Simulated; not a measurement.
# CO2 (CO2-V): phonons, part 2 of 3

Aim: for CO2 (CO2-V), 3 runs in a chain (phonons).

DFT PBE+D3(BJ), scalar-relativistic, plane waves, PAW. Earlier steps stand in the parts before.

## (3) Zone-centre phonons at 8 GPa

It takes the final geometry of an earlier run.

input.yaml

```yaml
crystal:
  lattice:
    - [-1.9229116151, 1.9229116151, 2.9714838044]
    - [1.9229116151, -1.9229116151, 2.9714838044]
    - [1.9229116151, 1.9229116151, -2.9714838044]
  atoms:
    - { symbol: C, position: [0.0, 0.0, 0.0] }
    - { symbol: C, position: [0.75, 0.25, 0.5] }
    - { symbol: O, position: [0.375, 0.3007893193, 0.4257893193] }
    - { symbol: O, position: [0.6992106807, 0.125, 1.0742106807] }
    - { symbol: O, position: [0.875, 0.9492106807, 0.5742106807] }
    - { symbol: O, position: [0.0507893193, 0.625, -0.0742106807] }
scf:
  occupations: { method: fixed }
output: {}
hamiltonian:
  xc: pbe
  dispersion: d3bj
basis:
  ecutwfc: 600
kpoints:
  mp_grid: { grid: [8, 8, 8] }
phonons:
  method: dfpt
  dielectric: true
  eigenvectors: false
  rigid_motions: translations
```

Started as:

```sh
dft run input.yaml --threads 4 --pin off --max-ram 10240MiB --backend cpu --events-out ev --progress --plain --runs-dir out
```

Log:

```text
Warning: RAYON_NUM_THREADS=4 ignored (pool sized by the plan → 4); use --threads N
Engine: dft, x86_64-unknown-linux-gnu
Pseudopotentials: kind: paw
Pseudopotential: C, paw, valence charge 4, recommended cutoff 420 eV (normal), C.paw
Pseudopotential: O, paw, valence charge 6, recommended cutoff 420 eV (normal), O.paw
Functional definition: PBE
  parameter kappa = 0.804
  parameter beta = 0.06672455060314922
  exchange = pbe_x(kappa = kappa, mu = beta*pi^2/3)
  correlation = pbe_c(beta = beta)
Crystal: 6 atoms, lattice volume = 43.949 Å³
Basis set: ecut = 600 eV, 1475 PW (Γ), exchange–correlation on 72×72×72 points (8 copies of the dense FFT grid, shifted against one another)
Bands: 22, of which v1, the nominal top of the filled ones, is band 16 counted from 1 (15 counted from 0)
Symmetry: 8 space group operations
k-points: 260 of 512 (irreducible under 1 space group operation, time reversal used)
Non-local potential: C, projectors of the file, l = 0: 2, l = 1: 2, l = 2: 1
Non-local potential: O, projectors of the file, l = 0: 2, l = 1: 2, l = 2: 1
PAW form: soft (Blöchl's): semilocal exchange-correlation on the pseudo side does not see the compensation charge
PAW one-centre angular grid: C, 110 points (default); XC on 64 Gauss nodes
PAW one-centre angular grid: O, 110 points (default); XC on 64 Gauss nodes
Initial density: superposition of atomic densities (neutral atoms: chi_scale 0, normalization atom), corrected by the library's trained network
Initial wavefunctions: pseudopotential atomic-orbital guess
Functional: x = pbe(κ = 0.804, μ = 0.2195149727645171), c = pbe(β = 0.06672455060314922)
SCF iter   1: F=—  HF=-2767.486351 eV  |F-HF|=—  |Δ(HF+E_count)|=         —  Δρ=5.72e-3  dr2=8.08e-3  ethr=1.77e-3  ⟨swp⟩=5.2  Hψ=22156  notcnv=0  defer=1013
preconditioner: auto → none  [insulator: Δε(μ)=7.827 eV  Ē_g=19.400 eV  n_scr=14 (ndim 8)  ℏωp=31.7 eV  f_vac=0.012  ε∞_Penn≈3.7]
SCF iter   2: F=—  HF=-2767.487250 eV  |F-HF|=—  |Δ(HF+E_count)|=   8.99e-4  Δρ=2.81e-3  dr2=1.23e-3  ethr=2.52e-5  ⟨swp⟩=2.1  Hψ=11685  notcnv=0  defer=1037
SCF iter   3: F=—  HF=-2767.487454 eV  |F-HF|=—  |Δ(HF+E_count)|=   2.05e-4  Δρ=1.33e-3  dr2=1.49e-4  ethr=3.85e-6  ⟨swp⟩=2.0  Hψ=8861  notcnv=0  defer=1037
SCF iter   4: F=—  HF=-2767.487781 eV  |F-HF|=—  |Δ(HF+E_count)|=   3.27e-4  Δρ=2.47e-4  dr2=6.69e-6  ethr=4.67e-7  ⟨swp⟩=3.0  Hψ=10440  notcnv=0  defer=850
SCF iter   5: F=—  HF=-2767.487795 eV  |F-HF|=—  |Δ(HF+E_count)|=   1.35e-5  Δρ=2.83e-5  dr2=1.23e-7  ethr=2.09e-8  ⟨swp⟩=2.1  Hψ=8347  notcnv=0  defer=502
SCF iter   6: F=—  HF=-2767.487795 eV  |F-HF|=—  |Δ(HF+E_count)|=   5.37e-7  Δρ=3.28e-6  dr2=1.54e-9  ethr=3.85e-10  ⟨swp⟩=2.0  Hψ=9350  notcnv=0  defer=502
SCF iter   7: F=-2767.487795 eV  HF=-2767.487795 eV  |F-HF|=2.00e-11  |Δ(HF+E_count)|=   2.82e-9  Δρ=6.00e-7  dr2=5.53e-11  ethr=1.00e-12  ⟨swp⟩=13.0  Hψ=38113  notcnv=0
SCF 1 converged in 7 iterations: F = -2767.487795 eV  dr2 = 5.53e-11
NSCF: frozen V_eff on 3 k-points
DFPT response loops at Γ: preconditioner auto → none (the input reference at scf.mixing.eps_inf says where Resta's filter doesn't serve); β = 0.50; Broyden in place of MSR1
SCF converged after 7 iterations
Free energy (F): -2767.487795 eV
Harris-Foulkes:  -2767.487795 eV  (|F-HF|=2.00e-11)
Internal energy: -2767.487795 eV  (E = F + TS)
E sigma→0 (E₀):  -2767.487795 eV
Fermi energy:    5.903032 eV
--- Per-component energies (eV) ---
  E_band       = -90.092485
  E_kinetic    = 886.935360
  E_local      = -1671.053421  (includes V_loc(G=0)·N_el)
  E_nonlocal   = 245.418174
  E_hartree    = 549.868740
  E_xc         = -388.791459
  E_vxc        = -492.891543  (∫ρ·V_xc dr)
  E_paw        = -832.491878  (= ΣΔE_a)
  E_vpaw       = -158.240949  (= ΣTr[D̂ρ^β])
  E_aug_tail   = 0.002535  (compensation charges beyond the density's cutoff)
  E_ewald      = -1556.728534
  E_disp       = -0.647312  (pairwise vdW)
  E_smearing   = -0.000000  (= −TS)
  E_closure    = 0.000000  (closes the sum)
  Σ components = -2767.487795   (vs F -2767.487795, Δ=0.00e0)
--- Band table (eV; the first three rows and the last of 260) ---
  k-point 0: bands = ["-18.4435", "-13.1227", "-13.1227", "-12.4282", "-8.6077", "-3.8728", "-3.8728", "-2.5335", "1.2010", "1.8792", "3.2839", "4.4822", "4.4822", "5.1418", "5.1418", "5.5760", "13.6862", "15.6176", "15.6176", "15.6741", "18.2589", "19.2650"]
  k-point 1: bands = ["-18.2950", "-13.4952", "-13.1673", "-12.5188", "-8.2507", "-4.1029", "-3.6595", "-2.3285", "1.0201", "2.1789", "3.4274", "4.3887", "4.6092", "4.8198", "5.0431", "5.3782", "13.9072", "15.6118", "15.7451", "16.0019", "18.2664", "19.2090"]
  k-point 2: bands = ["-17.8616", "-14.3361", "-13.2601", "-12.7689", "-7.4345", "-4.5781", "-3.1044", "-1.9384", "0.6623", "2.7872", "3.3627", "3.7305", "4.7150", "4.7990", "4.9961", "5.2382", "14.2920", "15.5599", "16.2602", "16.3189", "18.1417", "18.7891"]
  k-point 259: bands = ["-16.3251", "-16.3251", "-13.4191", "-13.4191", "-4.6341", "-4.6341", "-2.5020", "-2.5020", "2.3291", "2.3291", "2.8068", "2.8068", "3.0142", "3.0142", "5.8706", "5.8706", "14.8872", "14.8872", "17.0221", "17.0221", "17.4247", "17.4247"]
--- Phonons (Γ-DFPT): 5 representative perturbations + reference, on 260 of 512 k-points (Σ response iterations 16) ---
  k mesh reduced under 1 symmetry operation, with k and −k counted as one. Each operation leaves every solved perturbation unchanged. A smaller set is not considered because the run solves the response to a homogeneous field
  ASR residual: 1.744e-4 → 0.000e0 eV/Å²; symmetrization residual: 1.249e-5 eV/Å²
  pairwise dispersion correction: d3bj (s6 = 1.0, s8 = 0.7875, a1 = 0.4289, a2_bohr = 4.4407), with the weights of each atom's references fixed at the reference crystal's, and the forces and stress that the weights' published response gives there kept as a pressure on the atom's counted neighbours (hamiltonian.dispersion)
  ASR residual per site (eV/Å²): 1.74e-4 1.74e-4 1.31e-4 1.31e-4 1.31e-4 1.31e-4
  Γ frequencies (cm⁻¹): 0.00 0.00 0.00 366.61 366.61 552.58 670.46 697.50 807.95 858.35 858.35 896.63 896.63 914.81 1077.13 1077.13 1078.12 1108.33
  ε∞ (high-frequency dielectric tensor):
        3.238664     0.000000     0.000000
       -0.000000     3.238664     0.000000
        0.000000     0.000000     3.230762
  ε⁰ (static dielectric tensor: ions relaxed, cell fixed):
        6.149349     0.000000     0.000000
        0.000000     6.149349     0.000000
        0.000000     0.000000     6.387470
  ε⁰ − ε∞ (ionic part):
        2.910685     0.000000     0.000000
        0.000000     2.910685     0.000000
        0.000000     0.000000     3.156708
  softest optical mode at Γ: 366.61 cm⁻¹; the repairs (sum rule, projections) moved no ω² at Γ by more than (3.09 cm⁻¹)²
  Born effective charges Z* (e; rows j = field, columns β = displacement):
    site 0:
         2.84982   -0.73373    0.00000
         0.73373    2.84982    0.00000
         0.00000   -0.00000    2.82189
    site 1:
         2.84982    0.73373   -0.00000
        -0.73373    2.84982    0.00000
         0.00000   -0.00000    2.82189
    site 2:
        -0.92487   -0.00000    0.00000
         0.00000   -1.92495   -0.82625
         0.00000   -0.70482   -1.41094
    site 3:
        -1.92495   -0.00000    0.82625
         0.00000   -0.92487    0.00000
         0.70482   -0.00000   -1.41094
    site 4:
        -0.92487   -0.00000    0.00000
         0.00000   -1.92495    0.82625
         0.00000    0.70482   -1.41094
    site 5:
        -1.92495   -0.00000   -0.82625
         0.00000   -0.92487    0.00000
        -0.70482   -0.00000   -1.41094
  Z* charge neutrality: 2.184e-5 e pre-enforcement
  k-mesh period / interband length: 32.2 Å / 1.06 Å = 30.40 at k = (0.0000, 0.0000, 0.0000), direct gap 8.110 eV — 14 or more, which is no proof of convergence
  optical modes at Γ without the LO–TO term, one row a degenerate level:
      ω (cm⁻¹)  modes    IR ((D/Å)²/amu)
        366.61      2             0.5514
        552.58      1             0.0000
        670.46      1             0.0000
        697.50      1            13.1875
        807.95      1             0.0000
        858.35      2             8.3414
        896.63      2            75.3490
        914.81      1            31.7516
       1077.13      2            12.5385
       1078.12      1             0.0000
       1108.33      1             0.0000
  optical modes at Γ + LO–TO along q̂ = [1.0000, 0.0000, 0.0000]:
      ω (cm⁻¹)  modes    IR ((D/Å)²/amu)
        366.61      1             0.2757
        369.36      1             0.0660
        552.58      1             0.0000
        670.46      1             0.0000
        697.50      1            13.1875
        807.95      1             0.0000
        858.35      1             4.1707
        861.83      1             0.0352
        896.63      1            37.6745
        914.81      1            31.7516
       1040.49      1             2.8513
       1077.13      1             6.2692
       1078.12      1             0.0000
       1108.33      1             0.0000
       1264.37      1            45.4376
  optical modes at Γ + LO–TO along q̂ = [0.0000, 1.0000, 0.0000]:
      ω (cm⁻¹)  modes    IR ((D/Å)²/amu)
        366.61      1             0.2757
        369.36      1             0.0660
        552.58      1             0.0000
        670.46      1             0.0000
        697.50      1            13.1875
        807.95      1             0.0000
        858.35      1             4.1707
        861.83      1             0.0352
        896.63      1            37.6745
        914.81      1            31.7516
       1040.49      1             2.8513
       1077.13      1             6.2692
       1078.12      1             0.0000
       1108.33      1             0.0000
       1264.37      1            45.4376
  optical modes at Γ + LO–TO along q̂ = [0.0000, 0.0000, 1.0000]:
      ω (cm⁻¹)  modes    IR ((D/Å)²/amu)
        366.61      2             0.5514
        552.58      1             0.0000
        670.46      1             0.0000
        747.91      1             1.5303
        807.95      1             0.0000
        858.35      2             8.3414
        896.63      2            75.3490
       1077.13      2            12.5385
       1078.12      1             0.0000
       1108.33      1             0.0000
       1199.61      1            43.4088
```

Wall time 1.8 min (4 threads of Intel Xeon Platinum 8259CL at 2.50GHz (Skylake/Cascade Lake), shared host); peak memory 1.8 GiB.

Optical levels at the zone centre, without the three acoustic modes and without the macroscopic field of LO modes (i: imaginary):

```csv
cm⁻¹,meV,modes,IR intensity ((D/Å)²/amu)
367,45.5,2,0.55
553,68.5,1,0.00
670,83.1,1,0.00
698,86.5,1,13.19
808,100.2,1,0.00
858,106.4,2,8.34
897,111.2,2,75.35
915,113.4,1,31.75
1077,133.5,2,12.54
1078,133.7,1,0.00
1108,137.4,1,0.00
```

Diagonal Born charges in e, distinct sites:

```csv
atom,Z*xx,Z*yy,Z*zz,mean
C1,2.85,2.85,2.82,2.84
O3,-0.92,-1.93,-1.41,-1.42
```

Each polar mode adds Δε = (4.92064×10⁷/V)·S/ν² along z (S its oscillator strength in e²/amu, ν in cm⁻¹, V = 43.95 Å³):

```csv
ν (cm⁻¹),S_zz,Δε
697.5,0.5716,1.32
914.8,1.3763,1.84
```

The sum is 3.16; with ε∞,zz = 3.23 that makes 6.39, and the run's static tensor has 6.39.

For a wave vector along z the longitudinal modes lie at 748, 1200 cm⁻¹. The Lyddane–Sachs–Teller product Π(ν_LO/ν_TO)² = 1.98 matches ε0/ε∞ = 1.98.

(Continued in part 3 of 3.)
